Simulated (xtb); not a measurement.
# C3H7GeNS (SMILES [CH3][GeH2][S]CC#N) at GFN0-xTB

What is the energy change on altering one bond length of C3H7GeNS at GFN0-xTB? 

Program for the calculation: xtb 6.7.1.

18 further runs of the same task are left out: 18 set aside as unsound or not needed.

## 1. Starting point

The species is C3H7GeNS (13 atoms), meant as a singlet with charge 0. SMILES: `[CH3][GeH2][S]CC#N`. The shape comes from GFN2-xTB, which is rough for such elements, and wasn't checked as a minimum. This is one conformer, not always the lowest.

Bond lengths: C1–Ge2 1.975 Å, Ge2–S3 2.232 Å, S3–C4 1.850 Å, C4–C5 1.428 Å, C5–N6 1.145 Å, C1–H7 1.088 Å, C1–H8 1.087 Å, C1–H9 1.085 Å, Ge2–H10 1.506 Å, Ge2–H11 1.507 Å, C4–H12 1.090 Å, C4–H13 1.091 Å. Some angles: C1–Ge2–S3 110.5°, Ge2–S3–C4 101.2°, S3–C4–C5 109.4°, C4–C5–N6 175.7°, C1–Ge2–H10 112.5°, C1–Ge2–H11 112.4°, S3–Ge2–H10 110.1°, S3–Ge2–H11 102.6°, Ge2–C1–H7 110.7°, Ge2–C1–H8 110.7°.

## 2. Energy and forces at GFN0-xTB

Input file input.xyz:

```xyz
13
C3H7GeNS
C      1.565450     0.817860     0.384560
Ge    -0.337960     1.174840     0.773070
S     -1.442100    -0.738790     1.090930
C     -0.888780    -1.722210    -0.374900
C     -0.835480    -0.874050    -1.522420
N     -0.783300    -0.128300    -2.389480
H      1.991400     0.149750     1.130330
H      1.678660     0.368850    -0.599190
H      2.123840     1.748170     0.398650
H     -1.005820     1.982930    -0.308590
H     -0.533070     1.888230     2.086320
H     -1.625080    -2.515510    -0.504860
H      0.092230    -2.151770    -0.164430
```

Run with:

```sh
$ xtb input.xyz -u 0 --grad --gfn 0 --json | tee input.out
```

What it wrote:

```text
* xtb version 6.7.1
[...]
          :  # basis functions                  50          :
[...]
          :  # electrons                        34          :
[...]
 Zeroth order Hamiltonian       ...        0 min,  0.001 sec ( 13.067%)
[...]
         ::                     SUMMARY                     ::
         :::::::::::::::::::::::::::::::::::::::::::::::::::::
         :: total energy             -18.522988960534 Eh    ::
         :: gradient norm              0.031888030233 Eh/a0 ::
         :: HOMO-LUMO gap              4.149993135795 eV    ::
         ::.................................................::
         :: H0 energy                -18.602388331020 Eh    ::
         :: repulsion energy           0.251335962950 Eh    ::
         :: electrostat energy        -0.157142511379 Eh    ::
         :: -> Gsolv                   0.000000000000 Eh    ::
         ::    -> Gsasa                0.000000000000 Eh    ::
         ::    -> Gshift               0.000000000000 Eh    ::
         :: dispersion energy         -0.004385993821 Eh    ::
         :: short-range corr.         -0.010408087264 Eh    ::
         :: add. restraining           0.000000000000 Eh    ::
         :: total charge               0.000000000000 e     ::
         :::::::::::::::::::::::::::::::::::::::::::::::::::::
[...]
        17        2.0000           -0.4102622             -11.1638 (HOMO)
        18                         -0.2577527              -7.0138 (LUMO)
[...]
     #   Z          covCN         q      C6AA      α(0)
     1   6          3.661    -0.726    44.814     9.712
     2  32          3.648     0.646   173.832    23.530
     3  16          1.922    -0.103   142.763    20.145
     4   6          3.796    -0.258    28.780     7.732
     5   6          1.962     0.426    22.420     7.638
     6   7          0.911    -0.739    40.993     9.268
     7   1          0.925     0.202     1.089     1.632
     8   1          0.925     0.244     0.901     1.484
     9   1          0.925     0.211     1.046     1.599
    10   1          0.936    -0.050     4.082     3.159
    11   1          0.936    -0.103     5.675     3.725
    12   1          0.925     0.136     1.489     1.908
    13   1          0.924     0.114     1.661     2.015
[...]
     #   Z sym  total        # sym  WBO       # sym  WBO       # sym  WBO
 ---------------------------------------------------------------------------
     1   6      3.953 --     2      1.008     9      0.943     7      0.940
                             8      0.940
     2  32      4.053 --     3      1.071     1      1.008    11      0.885
                            10      0.879
     3  16      2.194 --     2      1.071     4      0.916
     4   6      3.962 --     5      1.055    12      0.947    13      0.944
                             3      0.916
     5   6      3.814 --     6      2.695     4      1.055
     6   7      2.869 --     5      2.695
     7   1      0.980 --     1      0.940
     8   1      0.979 --     1      0.940
     9   1      0.982 --     1      0.943
    10   1      0.975 --     2      0.879
[...]
          | TOTAL ENERGY              -18.522988960534 Eh   |
          | GRADIENT NORM               0.031888030233 Eh/α |
          | HOMO-LUMO GAP               4.149993135795 eV   |
           -------------------------------------------------
[...]
```

Standard error:

```text
normal termination of xtb
```

Wall time 0.03 s (1 thread of Arm Neoverse N1, shared host).

## 3. The distorted shape

Input file input.xyz:

```xyz
13

C      2.15448400     1.45249400     0.48852700
Ge     0.25107400     1.80947400     0.87703700
S     -0.85306600    -0.10415600     1.19489700
C     -0.29974600    -1.08757600    -0.27093300
C     -0.24644600    -0.23941600    -1.41845300
N     -0.19426600     0.50633400    -2.28551300
H      2.58043400     0.78438400     1.23429700
H      2.26769400     1.00348400    -0.49522300
H      2.71287400     2.38280400     0.50261700
H     -0.41678600     2.61756400    -0.20462300
H      0.05596400     2.52286400     2.19028700
H     -1.62508000    -2.51551000    -0.50486000
H      0.68126400    -1.51713600    -0.06046300
```

Run with:

```sh
$ xtb --json --gfn 0 --grad -- input.xyz > input.out 2> xtb.err
```

What it wrote:

```text
* xtb version 6.7.1
[...]
          :  # basis functions                  50          :
[...]
          :  # electrons                        34          :
[...]
 Zeroth order Hamiltonian       ...        0 min,  0.001 sec ( 13.092%)
[...]
         ::                     SUMMARY                     ::
         :::::::::::::::::::::::::::::::::::::::::::::::::::::
         :: total energy             -18.418243998861 Eh    ::
         :: gradient norm              0.070408721311 Eh/a0 ::
         :: HOMO-LUMO gap              1.639328974991 eV    ::
         ::.................................................::
         :: H0 energy                -18.477941597666 Eh    ::
         :: repulsion energy           0.232391476838 Eh    ::
         :: electrostat energy        -0.157650533395 Eh    ::
         :: -> Gsolv                   0.000000000000 Eh    ::
         ::    -> Gsasa                0.000000000000 Eh    ::
         ::    -> Gshift               0.000000000000 Eh    ::
         :: dispersion energy         -0.004635256460 Eh    ::
         :: short-range corr.         -0.010408088178 Eh    ::
         :: add. restraining           0.000000000000 Eh    ::
         :: total charge               0.000000000000 e     ::
         :::::::::::::::::::::::::::::::::::::::::::::::::::::
[...]
        17        2.0000           -0.4108527             -11.1799 (HOMO)
        18                         -0.3506085              -9.5405 (LUMO)
[...]
     #   Z          covCN         q      C6AA      α(0)
     1   6          3.661    -0.727    44.880     9.719
     2  32          3.648     0.645   173.868    23.532
     3  16          1.922    -0.083   141.927    20.086
     4   6          2.871    -0.261    37.019     9.942
     5   6          1.962     0.465    21.750     7.523
     6   7          0.911    -0.748    41.358     9.309
     7   1          0.925     0.203     1.084     1.628
     8   1          0.925     0.244     0.902     1.485
     9   1          0.925     0.212     1.038     1.594
    10   1          0.936    -0.049     4.064     3.152
    11   1          0.936    -0.102     5.641     3.714
    12   1          0.000     0.066     5.307     4.212
    13   1          0.924     0.136     1.487     1.907
[...]
     #   Z sym  total        # sym  WBO       # sym  WBO       # sym  WBO
 ---------------------------------------------------------------------------
     1   6      3.951 --     2      1.007     9      0.942     7      0.940
                             8      0.940
     2  32      4.016 --     3      1.012     1      1.007    11      0.883
                            10      0.878
     3  16      2.268 --     2      1.012     4      1.003
     4   6      3.835 --     5      1.076     3      1.003    13      0.958
                            12      0.673
     5   6      3.830 --     6      2.689     4      1.076
     6   7      2.911 --     5      2.689
     7   1      0.980 --     1      0.940
     8   1      0.979 --     1      0.940
     9   1      0.981 --     1      0.942
    10   1      0.975 --     2      0.878
[...]
          | TOTAL ENERGY              -18.418243998861 Eh   |
          | GRADIENT NORM               0.070408721311 Eh/α |
          | HOMO-LUMO GAP               1.639328974991 eV   |
           -------------------------------------------------
[...]
```

Standard error:

```text
normal termination of xtb
```

Run time: 0.034 s. Hardware: 1 thread of Arm Neoverse N1, shared host.

## 4. Summary of results

Level: GFN0-xTB.

```
                                                          quantity          value
                                         first shape: total energy   -18.52299 Eh
                                        first shape: dipole moment         4.69 D
                                          first shape: HOMO energy      -11.16 eV
                                          first shape: LUMO energy       -7.01 eV
                                        first shape: HOMO–LUMO gap        4.15 eV
                                    first shape: dispersion energy  -11.52 kJ/mol
                             first shape: largest force on an atom     0.928 eV/Å
                       first shape: mean polarisability (D4 model)     93.5 bohr³
                                     distorted shape: total energy   -18.41824 Eh
                                    distorted shape: dipole moment         5.39 D
                                      distorted shape: HOMO energy      -11.18 eV
                                      distorted shape: LUMO energy       -9.54 eV
                                    distorted shape: HOMO–LUMO gap        1.64 eV
                                distorted shape: dispersion energy  -12.17 kJ/mol
                         distorted shape: largest force on an atom     2.650 eV/Å
                   distorted shape: mean polarisability (D4 model)     97.8 bohr³
energy change with the C4–H12 bond stretched from 1.090 to 1.962 Å       2.850 eV
```

What this shows: With the C4–H12 bond stretched from 1.090 to 1.962 Å the energy rises by 2.85 eV (66 kcal/mol). The first shape isn't relaxed at this level, so the change isn't measured from a minimum. The largest force (first shape) is 0.93 eV/Å: the shape isn't a stationary point for this species at this level.
